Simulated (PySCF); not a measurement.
# TiH₃S₃−: ligand-field states

Aim: compute the ligand-field states of TiH₃S₃−.

Programs: PySCF 2.14.0, with routines of our own; each step states its level. All values are computed. Atoms count from 0.

## Step 1: The starting structure

7 atoms, charge -1, states of the metal's open shell are computed; geometry from: model geometry, bond lengths from ionic radii.

## Step 2: Ligand-field states: state-averaged CASSCF in water

Job settings and geometry (Å):

```
{"job": {"kind": "lf", "basis": {"metal": "x2c-TZVPall", "ligand": "x2c-SVPall"}, "nevpt": true, "solvent": "water"}, "charge": -1, "metal": "Ti", "open_shell": "d2"}
Ti     0.000000     0.000000     0.000000
S      2.420000     0.000000     0.000000
H      2.670000     1.320000     0.000000
S     -1.210000     2.095781     0.000000
H     -2.478154     1.652288     0.000000
S     -1.210000    -2.095781     0.000000
H     -0.191846    -2.972288     0.000000
```

Method: state-averaged CASSCF of the metal d shell, SC-NEVPT2 on the averaged canonical orbitals, state-interaction spin-orbit coupling.

The run is started by

```bash
OMP_NUM_THREADS=1 python lf_run.py task.json out
```

The driver reads the jobs from task.json and runs them one after another.

Standard output:

```text
basis functions 117, electrons 74, active (2e, 5o)
stage 1: DIIS on the effective Fock matrix, level shift 0.30
cycle   1  E = -2049.5130446533  dE = -2.050e+03  max|g| = 5.849e-01
cycle   2  E = -2049.9036369280  dE = -3.906e-01  max|g| = 4.191e-01
cycle   3  E = -2050.0810013856  dE = -1.774e-01  max|g| = 1.525e-01
cycle   4  E = -2050.1400902618  dE = -5.909e-02  max|g| = 6.249e-02
cycle   5  E = -2050.1611051206  dE = -2.101e-02  max|g| = 4.052e-02
cycle   6  E = -2050.1688489063  dE = -7.744e-03  max|g| = 2.083e-02
cycle   7  E = -2050.1706163090  dE = -1.767e-03  max|g| = 1.372e-02
cycle   8  E = -2050.1712931992  dE = -6.769e-04  max|g| = 9.227e-03
cycle   9  E = -2050.1714665570  dE = -1.734e-04  max|g| = 5.705e-03
cycle  10  E = -2050.1715174470  dE = -5.089e-05  max|g| = 4.174e-03
cycle  11  E = -2050.1715370647  dE = -1.962e-05  max|g| = 2.604e-03
...
cycle  32  E = -2050.1715473372  dE = -1.105e-09  max|g| = 5.852e-05
cycle  33  E = -2050.1715473381  dE = -9.327e-10  max|g| = 4.824e-05
cycle  34  E = -2050.1715473389  dE = -7.226e-10  max|g| = 3.739e-05
cycle  35  E = -2050.1715473393  dE = -3.906e-10  max|g| = 3.008e-05
cycle  36  E = -2050.1715473395  dE = -2.001e-10  max|g| = 2.623e-05
cycle  37  E = -2050.1715473396  dE = -1.551e-10  max|g| = 2.149e-05
cycle  38  E = -2050.1715473397  dE = -8.777e-11  max|g| = 1.859e-05
cycle  39  E = -2050.1715473397  dE = -4.547e-11  max|g| = 1.723e-05
cycle  40  E = -2050.1715473398  dE = -3.956e-11  max|g| = 1.610e-05
stage 2: quasi-Newton rotations from the point of smallest gradient
cycle  42  E = -2050.1715473400  dE = -1.678e-10  max|g| = 5.389e-06
converged average energy = -2050.1715473400

 mult deg   label        CASSCF/cm-1   NEVPT2/cm-1
   3   2   3E'                 0.0           0.0
   3   2   3E''             -869.5         184.2
   3   1   3A'               -11.0        2118.7
   3   1   3A''             2404.3        3922.4
   3   1   3A''             2605.2        4030.8
   1   1   1A'              8466.4        5804.4
   1   2   1E'              7744.7        6987.2
   1   2   1E''             9966.0        8831.0
   3   2   3E''            10571.3        9587.9
   1   2   1E''            13074.3       12540.1
   1   2   1E'             14033.1       13460.7
   1   1   1A'             14111.4       13662.6
   3   1   3A'             15373.5       13820.8
   1   1   1A''            16474.0       15858.4
   1   1   1A''            17276.3       16603.9
   1   2   1E'             19994.9       18579.6
   1   1   1A'             37415.9       30678.1

spin-orbit levels / cm-1
      0.00  x1  3E' 0.88 3E'' 0.12
      1.78  x1  3E' 0.88 3E'' 0.12
     84.42  x1  3E' 0.86 3E'' 0.14
     84.43  x1  3E' 0.86 3E'' 0.14
    220.17  x1  3E' 1.00
    220.20  x1  3E' 1.00
    249.19  x1  3E'' 0.99
    268.91  x1  3E'' 1.00
    349.16  x1  3E'' 0.88 3E' 0.12
    351.20  x1  3E'' 0.88 3E' 0.12
    410.47  x1  3E'' 0.86 3E' 0.14
    410.49  x1  3E'' 0.86 3E' 0.14
   2258.21  x1  3A' 1.00
   2258.45  x1  3A' 1.00
   2266.04  x1  3A' 0.99
   3951.45  x2  3A'' 0.67 3A'' 0.33
   4057.73  x1  3A'' 1.00
   4166.09  x1  3A'' 1.00
   4264.03  x2  3A'' 0.67 3A'' 0.33
   5940.74  x1  1A' 1.00
   7120.41  x2  1E' 1.00
   8958.41  x1  1E'' 0.99
   8958.43  x1  1E'' 0.99
   9676.83  x1  3E'' 1.00
   9680.27  x1  3E'' 1.00
   9725.53  x2  3E'' 0.99
   9769.43  x2  3E'' 1.00
  12672.96  x2  1E'' 1.00
  13594.78  x2  1E' 1.00
  13762.73  x1  1A' 0.84 3A' 0.16
```

Run time: 8.2 s. Hardware: 1 thread of Arm Neoverse V1, shared host; peak memory 0.31 GiB.

In short:

```
             quantity     value
spin-orbit constant ζ  101 cm⁻¹
```

Powder susceptibility:

```
T (K)  χT (cm³ K/mol)  μ(eff)
    2           0.021    0.41
    5           0.037    0.54
   10           0.062    0.70
   20           0.111    0.94
   30           0.163    1.14
   50           0.268    1.46
   75           0.396    1.78
  100           0.523    2.05
  150           0.758    2.46
  200           0.943    2.75
  250           1.081    2.94
  300           1.186    3.08
```

## Step 3: Ligand-field states: state-averaged CASSCF (pyramidal angle at 95°) in water

Job settings and geometry (Å):

```
{"job": {"kind": "lf", "basis": {"metal": "x2c-TZVPall", "ligand": "x2c-SVPall"}, "nevpt": true, "solvent": "water", "reuse": true}, "charge": -1, "metal": "Ti", "open_shell": "d2"}
Ti     0.000000     0.000000     0.000000
S      2.410791     0.000000    -0.210917
H      2.659840     1.320000    -0.232706
S     -1.205396     2.087806    -0.210917
H     -2.473073     1.643489    -0.232706
S     -1.205396    -2.087806    -0.210917
H     -0.186766    -2.963489    -0.232706
```

With the program's defaults for keys left out, this is: state-averaged CASSCF of the metal d shell, SC-NEVPT2 on the averaged canonical orbitals, state-interaction spin-orbit coupling.

Standard output:

```text
basis functions 117, electrons 74, active (2e, 5o)
start from the orbitals of the previous structure
stage 1: DIIS on the effective Fock matrix, level shift 0.30
cycle   1  E = -2049.7484172121  dE = -2.050e+03  max|g| = 8.720e-01
cycle   2  E = -2050.1132335821  dE = -3.648e-01  max|g| = 2.479e-01
cycle   3  E = -2050.1588583732  dE = -4.562e-02  max|g| = 8.131e-02
cycle   4  E = -2050.1678341447  dE = -8.976e-03  max|g| = 4.287e-02
cycle   5  E = -2050.1701275598  dE = -2.293e-03  max|g| = 2.577e-02
cycle   6  E = -2050.1707147560  dE = -5.872e-04  max|g| = 1.506e-02
cycle   7  E = -2050.1709512077  dE = -2.365e-04  max|g| = 8.742e-03
cycle   8  E = -2050.1710373461  dE = -8.614e-05  max|g| = 4.537e-03
cycle   9  E = -2050.1710665059  dE = -2.916e-05  max|g| = 2.443e-03
cycle  10  E = -2050.1710754550  dE = -8.949e-06  max|g| = 1.546e-03
cycle  11  E = -2050.1710786510  dE = -3.196e-06  max|g| = 1.090e-03
cycle  12  E = -2050.1710798284  dE = -1.177e-06  max|g| = 7.208e-04
cycle  13  E = -2050.1710802924  dE = -4.639e-07  max|g| = 4.832e-04
cycle  14  E = -2050.1710804616  dE = -1.692e-07  max|g| = 2.907e-04
cycle  15  E = -2050.1710805265  dE = -6.494e-08  max|g| = 1.841e-04
cycle  16  E = -2050.1710805524  dE = -2.590e-08  max|g| = 1.108e-04
cycle  17  E = -2050.1710805622  dE = -9.729e-09  max|g| = 6.791e-05
cycle  18  E = -2050.1710805663  dE = -4.119e-09  max|g| = 3.951e-05
cycle  19  E = -2050.1710805683  dE = -2.030e-09  max|g| = 2.192e-05
cycle  20  E = -2050.1710805691  dE = -8.135e-10  max|g| = 1.442e-05
cycle  21  E = -2050.1710805694  dE = -3.147e-10  max|g| = 1.144e-05
cycle  22  E = -2050.1710805696  dE = -1.764e-10  max|g| = 7.999e-06
converged average energy = -2050.1710805696

 mult deg   label        CASSCF/cm-1   NEVPT2/cm-1
   3   2   3E                  0.0           0.0
   3   2   3E               1131.9         416.6
   3   1   3A                728.3        1888.7
   3   1   3A               3542.5        4048.7
   3   1   3A               3637.2        4256.7
   1   1   1A               9558.2        6048.1
   1   2   1E               8690.1        7022.6
   1   2   1E              10993.9        9003.3
   3   2   3E              11577.9        9666.8
   1   2   1E              13944.8       12413.3
   1   1   1A              15052.2       13687.4
   1   2   1E              15206.3       13751.3
   3   1   3A              16240.9       13781.5
   1   1   1A              17421.8       15885.6
   1   1   1A              18202.5       16587.1
   1   2   1E              20885.5       18566.1
   1   1   1A              38386.8       30738.9

spin-orbit levels / cm-1
      0.00  x1  3E 0.98
      2.46  x1  3E 0.90 3E 0.10
      2.51  x1  3E 0.90 3E 0.10
     18.20  x1  3E 0.99
     43.00  x1  3E 0.94 3E 0.06
     43.03  x1  3E 0.94 3E 0.06
    433.15  x2  3E 0.92 3E 0.07
    495.53  x1  3E 0.92 3E 0.08
    495.56  x1  3E 0.92 3E 0.08
    534.01  x1  3E 0.99
    535.29  x1  3E 0.99
   1942.96  x2  3A 1.00
   1951.64  x1  3A 0.99
   4027.78  x2  3A 0.80 3A 0.20
   4100.15  x1  3A 1.00
   4308.51  x1  3A 1.00
   4373.34  x2  3A 0.80 3A 0.20
   6100.12  x1  1A 1.00
   7071.92  x2  1E 1.00
   9044.42  x2  1E 0.98
   9671.48  x1  3E 1.00
   9674.93  x1  3E 1.00
   9722.72  x2  3E 0.98
   9764.46  x2  3E 1.00
  12462.84  x2  1E 1.00
  13690.71  x1  1A 0.74 3A 0.26
  13786.07  x1  1E 0.76 3A 0.24
  13786.08  x1  1E 0.76 3A 0.24
  13851.32  x2  3A 0.76 1E 0.24
  13879.95  x1  3A 0.74 1A 0.26
```

Wall time 4.6 s (1 thread of Arm Neoverse V1, shared host); peak memory 0.31 GiB.

In short:

```
             quantity     value
spin-orbit constant ζ  101 cm⁻¹
```

Powder susceptibility:

```
T (K)  χT (cm³ K/mol)  μ(eff)
    2           0.101    0.90
   20           0.386    1.76
  100           0.744    2.44
  300           1.158    3.04
```

## Step 4: Ligand-field states: state-averaged CASSCF (pyramidal angle at 100°) in water

Job settings and geometry (Å):

```
{"job": {"kind": "lf", "basis": {"metal": "x2c-TZVPall", "ligand": "x2c-SVPall"}, "nevpt": true, "solvent": "water", "reuse": true}, "charge": -1, "metal": "Ti", "open_shell": "d2"}
Ti     0.000000     0.000000     0.000000
S      2.383235     0.000000    -0.420229
H      2.629437     1.320000    -0.463641
S     -1.191617     2.063942    -0.420229
H     -2.457872     1.617159    -0.463641
S     -1.191617    -2.063942    -0.420229
H     -0.171565    -2.937159    -0.463641
```

Level: state-averaged CASSCF of the metal d shell, SC-NEVPT2 on the averaged canonical orbitals, state-interaction spin-orbit coupling.

Standard output:

```text
basis functions 117, electrons 74, active (2e, 5o)
start from the orbitals of the previous structure
stage 1: DIIS on the effective Fock matrix, level shift 0.30
cycle   1  E = -2049.7554262621  dE = -2.050e+03  max|g| = 8.547e-01
cycle   2  E = -2050.1125241633  dE = -3.571e-01  max|g| = 2.413e-01
cycle   3  E = -2050.1574580032  dE = -4.493e-02  max|g| = 7.798e-02
cycle   4  E = -2050.1664256602  dE = -8.968e-03  max|g| = 4.234e-02
cycle   5  E = -2050.1686911438  dE = -2.265e-03  max|g| = 2.537e-02
cycle   6  E = -2050.1692769179  dE = -5.858e-04  max|g| = 1.486e-02
cycle   7  E = -2050.1695203688  dE = -2.435e-04  max|g| = 8.696e-03
cycle   8  E = -2050.1696090781  dE = -8.871e-05  max|g| = 4.544e-03
cycle   9  E = -2050.1696388496  dE = -2.977e-05  max|g| = 2.503e-03
cycle  10  E = -2050.1696479770  dE = -9.127e-06  max|g| = 1.554e-03
cycle  11  E = -2050.1696513264  dE = -3.349e-06  max|g| = 1.103e-03
cycle  12  E = -2050.1696525583  dE = -1.232e-06  max|g| = 7.348e-04
cycle  13  E = -2050.1696530362  dE = -4.779e-07  max|g| = 4.877e-04
cycle  14  E = -2050.1696532148  dE = -1.787e-07  max|g| = 2.933e-04
cycle  15  E = -2050.1696532863  dE = -7.148e-08  max|g| = 1.875e-04
cycle  16  E = -2050.1696533131  dE = -2.673e-08  max|g| = 1.138e-04
cycle  17  E = -2050.1696533228  dE = -9.786e-09  max|g| = 6.897e-05
cycle  18  E = -2050.1696533273  dE = -4.482e-09  max|g| = 3.957e-05
cycle  19  E = -2050.1696533294  dE = -2.078e-09  max|g| = 2.361e-05
cycle  20  E = -2050.1696533302  dE = -8.372e-10  max|g| = 1.497e-05
cycle  21  E = -2050.1696533306  dE = -3.274e-10  max|g| = 1.058e-05
cycle  22  E = -2050.1696533307  dE = -1.814e-10  max|g| = 8.251e-06
converged average energy = -2050.1696533307

 mult deg   label        CASSCF/cm-1   NEVPT2/cm-1
   3   2   3E                  0.0           0.0
   3   2   3E               1663.0        1350.2
   3   1   3A                405.2        1584.1
   3   1   3A               3638.7        4238.4
   3   1   3A               4422.6        5156.0
   1   1   1A              10071.6        6868.8
   1   2   1E               8824.2        7298.1
   1   2   1E              11254.4        9518.9
   3   2   3E              11872.9       10046.3
   1   2   1E              14065.6       12505.1
   3   1   3A              16127.5       13808.8
   1   1   1A              15158.5       13906.3
   1   2   1E              15809.0       14489.8
   1   1   1A              17542.1       16106.5
   1   1   1A              18264.5       16686.2
   1   2   1E              20845.2       18676.7
   1   1   1A              38575.8       31059.8

spin-orbit levels / cm-1
      0.00  x1  3E 0.98
      0.28  x1  3E 0.98
      5.55  x1  3E 0.99
     12.07  x1  3E 0.99
     12.35  x1  3E 0.99
     22.22  x1  3E 1.00
   1344.66  x1  3E 0.99
   1344.69  x1  3E 0.99
   1375.27  x1  3E 0.97
   1375.38  x1  3E 0.97
   1400.90  x1  3E 0.95 3A 0.04
   1414.03  x1  3E 1.00
   1616.93  x1  3A 0.97
   1617.01  x1  3A 0.97
   1631.56  x1  3A 0.95 3E 0.05
   4245.64  x2  3A 0.98
   4264.59  x1  3A 1.00
   5182.91  x1  3A 1.00
   5194.88  x2  3A 0.98
   6894.82  x1  1A 1.00
   7321.99  x2  1E 1.00
   9528.25  x2  1E 0.97
  10024.71  x1  3E 1.00
  10028.13  x1  3E 1.00
  10083.28  x2  3E 0.97
  10118.62  x2  3E 1.00
  12529.54  x2  1E 1.00
  13787.33  x1  3A 0.76 1A 0.24
  13834.51  x2  3A 0.99
  13978.47  x1  1A 0.76 3A 0.24
```

Wall time 4.6 s (1 thread of Arm Neoverse V1, shared host); peak memory 0.3 GiB.

In short:

```
             quantity     value
spin-orbit constant ζ  102 cm⁻¹
```

Powder susceptibility:

```
T (K)  χT (cm³ K/mol)  μ(eff)
    2           0.204    1.28
   20           0.716    2.39
  100           0.877    2.65
  300           1.088    2.95
```

(Continued in part 2 of 2.)
